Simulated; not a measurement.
# HfB5: one candidate of a structure search, part 2 of 2

The task: take a trial cell of HfB5 to zero force and stress.

DFT PBE, scalar-relativistic, plane waves, PAW.

**4. Final relaxation**

The end of the coarse run is made exact in the group found at a tolerance of 0.06 Å and reduced to its primitive cell.

input.yaml

```yaml
crystal:
  lattice:
    - [4.0775168269, 0.0, 0.0]
    - [0.0, 4.0775168269, 0.0]
    - [0.0, 0.0, 4.4250436429]
  atoms:
    - { symbol: Hf, position: [0.5, 0.5, 0.0] }
    - { symbol: B, position: [0.2131043248, 0.2131043248, 0.5] }
    - { symbol: B, position: [0.7868956752, 0.7868956752, 0.5] }
    - { symbol: B, position: [0.2131043248, 0.7868956752, 0.5] }
    - { symbol: B, position: [0.7868956752, 0.2131043248, 0.5] }
    - { symbol: B, position: [0.5, 0.5, 0.5] }
basis:
  ecutwfc: 420
kpoints:
  mp_grid: { grid: [10, 10, 8] }
hamiltonian:
  xc: pbe
scf:
  occupations: { method: gaussian, width: 0.1 }
output:
  forces: true
  stress: true
  eigenvalues: true
relax:
  adjacent_minimum: "off"
  f_tol: 0.01
  max_steps: 80
  cell: { stress_tol: 0.05 }
```

Run with:

```sh
dft run input.yaml --threads 1 --pin off --max-ram 2560MiB --backend cpu --events-out ev --progress --plain --runs-dir out
```

The log of the run, cut to the lines that bear on the results:

```text
Warning: RAYON_NUM_THREADS=1 ignored (pool sized by the plan → 1); use --threads N
[...]
Pseudopotentials: kind: paw
Pseudopotential: Hf, paw, valence charge 26, recommended cutoff 420 eV (normal), Hf.paw
Pseudopotential: B, paw, valence charge 3, recommended cutoff 420 eV (normal), B.paw
Functional definition: PBE
[...]
Crystal: 6 atoms, lattice volume = 73.571 Å³
Basis set: ecut = 420 eV, 1431 PW (Γ), exchange–correlation on 60×60×60 points (8 copies of the dense FFT grid, shifted against one another)
Bands: 27, of which v1, the nominal top of the filled ones, is band 21 counted from 1 (20 counted from 0)
Symmetry: 16 space group operations
Space group: P4/mmm (ITA 123), of the structure as read, at distance tolerance 4.2e-5 Å
k-points: 105 of 800
[...]
SCF iter   1: F=—  HF=-16495.896144 eV  |F-HF|=—  |Δ(HF+E_count)|=         —  Δρ=7.68e-3  dr2=9.21e-2  ethr=1.77e-3  ⟨swp⟩=5.3  Hψ=11634  notcnv=0
[...]
  P = ⅓ Tr σ = 0.0108 GPa (0.108 kbar)
--- Band table (eV; the first three rows and the last of 105) ---
[... band rows left out ...]
[...]
--- Relaxed structure (3 steps of the walk, 3 accepted, 1 SCFs on fresh bases) ---
  F+E_penalty+E_count = -16495.88601585 eV   max|allowed force component| = 4.110e-4 eV/Å   (the final SCF, on the basis selected at the relaxed cell)
  cell:  # Å, volume = 73.5680 Å³
    - [4.070668361736139, 9.370653757905339e-35, 1.4055980636858009e-33]
    - [9.370653757905339e-35, 4.070668361736139, -6.793723974481371e-34]
    - [1.5253972062487193e-33, -7.372753163535476e-34, 4.439742052648445]
  atoms:
    - { symbol: Hf, position: [0.5, 0.5, -4.4883517891084914e-35] }
    - { symbol: B, position: [0.21408193563882294, 0.21408193563882294, 0.49999999999999994] }
    - { symbol: B, position: [0.7859180643611772, 0.7859180643611772, 0.49999999999999994] }
    - { symbol: B, position: [0.21408193563882294, 0.7859180643611772, 0.49999999999999994] }
    - { symbol: B, position: [0.7859180643611772, 0.21408193563882294, 0.49999999999999994] }
    - { symbol: B, position: [0.5, 0.5, 0.49999999999999994] }
```

Run time: 42 s. Hardware: 1 thread of Intel Xeon Platinum 8488C (Sapphire Rapids), shared host; peak memory 0.53 GiB.

Step by step:

| step | energy from step 1 (eV/cell) | largest force component (eV/Å) | pressure (GPa) | volume (Å³) |
| --- | --- | --- | --- | --- |
| 1 | 0.0000 | 0.1082 | 0.00 | 73.57 |
| 2 | -0.0016 | 0.0726 | -0.25 | 73.73 |
| 3 | -0.0027 | 0.0004 | 0.01 | 73.57 |
| 4 | -0.0027 | 0.0004 | 0.01 | 73.57 |

Step 1 is the start. Step 4 repeats the geometry before it on a plane-wave basis chosen anew for that cell, so its energy need not be comparable with the rows above.

|  | before | after | change |
| --- | --- | --- | --- |
| a (Å) | 4.078 | 4.071 | -0.2 % |
| b (Å) | 4.078 | 4.071 | -0.2 % |
| c (Å) | 4.425 | 4.440 | +0.3 % |
| volume (Å³/atom) | 12.26 | 12.26 | 0.0 % |
| shortest distance (Å) | 1.654 | 1.646 | -0.5 % |
| space group (0.01 Å) | P4/mmm | P4/mmm | same |

The run keeps the 16 symmetry operations of the start, so it could not have lowered the symmetry.

**5. Changed: occupations.method tetrahedron, eigensolver.kind davidson, mixing.algorithm anderson, mixing.beta 0.5, width left out**

Changes to input.yaml since step 4:

```diff
@@ -19,7 +19,9 @@
 scf:
-  occupations: { method: gaussian, width: 0.1 }
+  occupations: { method: tetrahedron }
+  eigensolver: { kind: davidson }
+  mixing: { algorithm: anderson, beta: 0.5 }
 output:
   forces: true
+  eigenvalues: true
   stress: true
-  eigenvalues: true
 relax:
```

Run with:

```sh
dft run input.yaml --threads 1 --pin off --max-ram 2560MiB --backend cpu --events-out ev --progress --plain --runs-dir out
```

The log of the run, cut to the lines that bear on the results:

```text
Warning: relax: with tetrahedron occupations the Hellmann–Feynman forces and the energy need not agree along the walk (scf.occupations.method in the input reference, under Limitations); prefer a smearing scheme for the relaxation and re-run the relaxed geometry with tetrahedron [...]
Warning: output.forces, output.stress, relax.cell or npt_langevin: where a Kohn–Sham band that disperses or a degenerate level is filled in part under the method tetrahedron, the forces or the stress that this run publishes need not agree with its energy (scf.occupations.method in the [...]
Warning: RAYON_NUM_THREADS=1 ignored (pool sized by the plan → 1); use --threads N
[...]
Pseudopotentials: kind: paw
Pseudopotential: Hf, paw, valence charge 26, recommended cutoff 420 eV (normal), Hf.paw
Pseudopotential: B, paw, valence charge 3, recommended cutoff 420 eV (normal), B.paw
Functional definition: PBE
[...]
davidson cushion auto → on  (no smearing: the cushion is to keep the highest requested band from converging to the state above it; pin scf.eigensolver.cushion to override)
Crystal: 6 atoms, lattice volume = 73.571 Å³
[...]
  atom   5  B     -0.00051681     0.00051681    -0.00000000
  atom   6  B      0.00000000     0.00000000     0.00000000
[...]
--- Stress (GPa, compression-positive) ---
        0.007164       0.000000       0.000000
        0.000000       0.007164      -0.000000
        0.000000      -0.000000      -0.012488
  P = ⅓ Tr σ = 0.0006 GPa (0.006 kbar)
--- Band table (eV; the first three rows and the last of 105) ---
[... band rows left out ...]
[...]
--- Relaxed structure (3 steps of the walk, 3 accepted, 1 SCFs on fresh bases) ---
  F+E_penalty+E_count = -16495.87834036 eV   max|allowed force component| = 5.168e-4 eV/Å   (the final SCF, on the basis selected at the relaxed cell)
  cell:  # Å, volume = 73.5398 Å³
    - [4.069962826824015, -9.370653757905339e-35, 1.24629694980141e-32]
    - [-8.433588382114805e-34, 4.069962826824015, 3.092315740108762e-33]
    - [1.3525188562071978e-32, 3.355873853747182e-33, 4.439574043857271]
  atoms:
    - { symbol: Hf, position: [0.49999999999999994, 0.49999999999999994, 4.2163304685565015e-35] }
    - { symbol: B, position: [0.21423760099400493, 0.21423760099400493, 0.5] }
    - { symbol: B, position: [0.785762399005995, 0.785762399005995, 0.5] }
    - { symbol: B, position: [0.21423760099400493, 0.785762399005995, 0.5] }
    - { symbol: B, position: [0.785762399005995, 0.21423760099400493, 0.5] }
    - { symbol: B, position: [0.49999999999999994, 0.49999999999999994, 0.5] }
```

Run time: 56 s. Hardware: 1 thread of Intel Xeon Platinum 8488C (Sapphire Rapids), shared host; peak memory 0.51 GiB.

| run | ending | energy change | pressure (GPa) | gap (eV) | force (eV/Å) | cycles | time |
| --- | --- | --- | --- | --- | --- | --- | --- |
| step 4 | converged | 0 | 0.0 | 0.00 | 0.00 | - | 42 s |
| variant | converged | -0.4 meV/atom (σ→0) | 0.0 | 0.00 | 0.00 | 41 | 56 s |

Changing the smearing, solver and mixing leaves the energy as it was (-0.4 meV/atom).

**6. What came out**

This closing draws on all 2 parts. Changes of volume or cell count from the first structure of part 1.

| quantity | value |
| --- | --- |
| symmetry at the end (tolerance 0.05 Å) | space group P4/mmm (No. 123) |
| conventional cell | a = 4.071 Å, b = 4.071 Å, c = 4.440 Å, α = 90.00°, β = 90.00°, γ = 90.00° |
| volume | 12.26 Å³/atom |
| energy over the elements | +0.84 eV/atom |
| gap on the mesh | none (metal) |

The space group P4/mmm (No. 123) is kept, and the volume per atom grows by 29.7 % from the first guess. With a positive formation energy it can't be a ground state. No finished test with a distortion of lower symmetry is shown, so the end may be a saddle point. Spin-orbit coupling is left out for Hf.
